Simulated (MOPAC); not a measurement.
# CH3AlClFS (SMILES C[S][Al]([F])[Cl]): MNDOD

Aim: the vertical ionisation energy of CH3AlClFS at MNDOD, from 2 runs. 

Program for the calculation: MOPAC 23.2.5.

7 further runs of the same task are left out: 1 that didn't finish, 6 set aside as unsound or not needed.

### 1 The system as given

The species is CH3AlClFS (8 atoms), meant as a singlet with charge 0. As SMILES, `C[S][Al]([F])[Cl]`. The shape was relaxed beforehand at MNDOD. This is one conformer, not always the lowest.

Bond lengths: C1–S2 1.808 Å, S2–Al3 2.064 Å, Al3–F4 1.745 Å, Al3–Cl5 2.081 Å, C1–H6 1.112 Å, C1–H7 1.112 Å, C1–H8 1.112 Å. Angles: C1–S2–Al3 118.8°, S2–Al3–F4 124.9°, S2–Al3–Cl5 118.3°, F4–Al3–Cl5 116.8°, S2–C1–H6 112.8°, S2–C1–H7 108.9°, S2–C1–H8 108.7°, H6–C1–H7 108.8°, H6–C1–H8 108.8°, H7–C1–H8 108.8°.

### 2 The harmonic vibrations at MNDOD

ch3alclfs.mop reads:

```
mndod thermo(200,600,200) force aux(precision=9) threads=1
CH3AlClFS, MNDOD

C     -0.028101 +1     1.630020 +1     0.153781 +1
S     -0.412240 +1     0.266457 +1    -0.969358 +1
Al    -0.023574 +1    -1.666212 +1    -0.357843 +1
F      0.656737 +1    -2.107642 +1     1.187120 +1
Cl    -0.468906 +1    -3.223044 +1    -1.665267 +1
H      0.365733 +1     1.283638 +1     1.134115 +1
H      0.730038 +1     2.287964 +1    -0.325646 +1
H     -0.955070 +1     2.220008 +1     0.327638 +1
```

Started as:

```sh
$ mopac ch3alclfs.mop
```

ch3alclfs.out:

```text
MOPAC v23.2.5
MNDOD CALCULATION RESULTS
[...]
           Empirical Formula: C H3 S Al F Cl  =     8 atoms
      MOLECULAR POINT GROUP   :   Cs
[...]
 DIPOLE           X         Y         Z       TOTAL
 POINT-CHG.    -1.252    -2.453    -0.001     2.754
 HYBRID        -0.732     1.110     0.001     1.329
 SUM           -1.984    -1.344     0.001     2.397
          GRADIENT NORM =   0.01880
[...]
          ZERO POINT ENERGY      29.094 KCAL/MOL
[...]
 FREQUENCY            42.40         C 1 -- S 2         +31.1% (999.0%)      0.0%
[...]
 FREQUENCY           142.26         C 1 -- S 2         +26.3% (360.1%)      1.6%
[...]
 FREQUENCY          1486.93         C 1 -- H 8         +36.7% ( 55.9%)      0.5%
[...]
 FREQUENCY          3238.23         C 1 -- H 8         +49.1% ( 72.0%)     96.1%
[...]
 FREQUENCY          3248.48         C 1 -- H 6         +54.7% ( 75.9%)     98.7%
[...]
 FREQUENCY          3302.77         C 1 -- H 6         +45.1% ( 65.1%)     97.9%
[...]
   TEMP. (K)   PARTITION FUNCTION   H.O.F.    ENTHALPY  HEAT CAPACITY ENTROPY
                                   KCAL/MOL   CAL/MOLE    CAL/K/MOL  CAL/K/MOL
 298.00  VIB.     0.6545D+02                  2561.8028    15.1077    16.9060
         ROT.     0.3680D+06                   888.3052     2.9809    28.4493
         INT.     0.2409D+08                  3450.1080    18.0886    45.3554
         TRA.     0.1409D+28                  1480.5087     4.9681    40.4639
         TOT.                     -189.477    4930.6167    23.0568    85.8193
 200.00  VIB.     0.1488D+02                  1249.4279    11.5881    11.6124
         ROT.     0.2023D+06                   596.1780     2.9809    27.2606
[...]
           FORCE CONSTANT IN CARTESIAN COORDINATES (Millidynes/A)
    ATOM   CHEMICAL       X               Y               Z
   NUMBER   SYMBOL  FORCE CONSTANT  FORCE CONSTANT  FORCE CONSTANT
      1       C        6.967348        8.580081        8.459999
      2       S        5.672308        2.830170        0.406063
      3      Al        4.612928        5.951785        0.608394
      4       F        1.146187        4.045138        0.088334
      5      Cl        3.136854        0.166811        0.068088
      6       H        1.583292        5.171829        0.682292
      7       H        1.405965        1.970716        4.164508
      8       H        1.398186        1.980736        4.162267
[...]
 * JOB ENDED NORMALLY *
[...]
```

Run time: 0.26 s. Hardware: 1 thread of Arm Neoverse V1, shared host.

### 3 The doublet cation: a single-point energy at MNDOD

calc.mop reads:

```
MNDOD CHARGE=1 DISP 1SCF DOUBLET UHF AUX(PRECISION=9) THREADS=1
CH3AlClFS energy

C -0.028101 1 1.630020 1 0.153781 1
S -0.412240 1 0.266457 1 -0.969358 1
Al -0.023574 1 -1.666212 1 -0.357843 1
F 0.656737 1 -2.107642 1 1.187120 1
Cl -0.468906 1 -3.223044 1 -1.665267 1
H 0.365733 1 1.283638 1 1.134115 1
H 0.730038 1 2.287964 1 -0.325646 1
H -0.955070 1 2.220008 1 0.327638 1
```

Started as:

```sh
$ mopac calc.mop
```

calc.out:

```text
MOPAC v23.2.5
MNDOD CALCULATION RESULTS
[...]
           Empirical Formula: C H3 S Al F Cl  =     8 atoms
      MOLECULAR POINT GROUP   :   Cs
[...]
     SCF FIELD WAS ACHIEVED
[...]
                              SUM =         44.07879 KCAL/MOL = FINAL HEAT OF FORMATION
          TOTAL ENERGY            =      -1148.01956 EV
          ELECTRONIC ENERGY       =      -2862.68198 EV
          CORE-CORE REPULSION     =       1714.66242 EV
          COSMO AREA              =        142.51 SQUARE ANGSTROMS
          COSMO VOLUME            =        134.09 CUBIC ANGSTROMS
          IONIZATION POTENTIAL    =         16.285656 EV
          ALPHA SOMO LUMO (EV)    =        -16.305 -5.730
          BETA  SOMO LUMO (EV)    =        -16.286 -9.735
          NO. OF ALPHA ELECTRONS  =         15
          NO. OF BETA  ELECTRONS  =         14
          MOLECULAR WEIGHT        =        128.5276         POINT GROUP:  Cs
[...]
                             CARTESIAN COORDINATES
   1    C       -0.028101000     1.630020000     0.153781000
   2    S       -0.412240000     0.266457000    -0.969358000
   3   Al       -0.023574000    -1.666212000    -0.357843000
   4    F        0.656737000    -2.107642000     1.187120000
   5   Cl       -0.468906000    -3.223044000    -1.665267000
   6    H        0.365733000     1.283638000     1.134115000
   7    H        0.730038000     2.287964000    -0.325646000
   8    H       -0.955070000     2.220008000     0.327638000
           Empirical Formula: C H3 S Al F Cl  =     8 atoms
      MOLECULAR POINT GROUP   :   Cs
[...]
              NET ATOMIC CHARGES AND DIPOLE CONTRIBUTIONS
  ATOM NO.   TYPE          CHARGE      No. of ELECS.   s-Pop       p-Pop       d-Pop
    1          C          -0.142405        4.1424     1.26128     2.88113
    2          S           0.627001        5.3730     1.65232     3.65815     0.06252
    3         Al           0.394388        2.6056     0.74703     1.42197     0.43661
    4          F          -0.261848        7.2618     1.81816     5.44369
    5         Cl           0.043918        6.9561     1.94452     4.99757     0.01398
    6          H           0.096093        0.9039     0.90391
    7          H           0.121948        0.8781     0.87805
    8          H           0.120905        0.8791     0.87909
 DIPOLE           X         Y         Z       TOTAL
 POINT-CHG.    -1.470     7.901    -2.250     8.346
 HYBRID         0.567     0.090     1.376     1.491
 SUM           -0.903     7.991    -0.873     8.089
[...]
                    (S**2)  =    0.761235
[...]
 * JOB ENDED NORMALLY *
[...]
```

Wall time 0.04 s (1 thread of Arm Neoverse V1, shared host).

### 4 What came out

Level: MNDOD.

| quantity | value |
| --- | --- |
| run 2, MNDOD: heat of formation | -189.5 kcal/mol |
| run 2, MNDOD: lowest harmonic wavenumber | 42 cm⁻¹ |
| run 2, MNDOD: highest harmonic wavenumber | 3303 cm⁻¹ |
| run 2, MNDOD: zero-point energy | 121.7 kJ/mol |
| doublet cation: total energy | -42.18894 Eh |
| doublet cation: HOMO energy (over α and β) | -16.29 eV |
| doublet cation: LUMO energy (over α and β) | -9.73 eV |
| doublet cation: heat of formation | 44.1 kcal/mol |
| doublet cation: ⟨S²⟩ | 0.761 |
| vertical ionisation energy (to the doublet cation) | 10.128 eV |

**Reading.** The vertical ionisation energy comes to 10.13 eV (234 kcal/mol). All 18 modes (run 2, MNDOD) are real, so the shape is a minimum at this level.
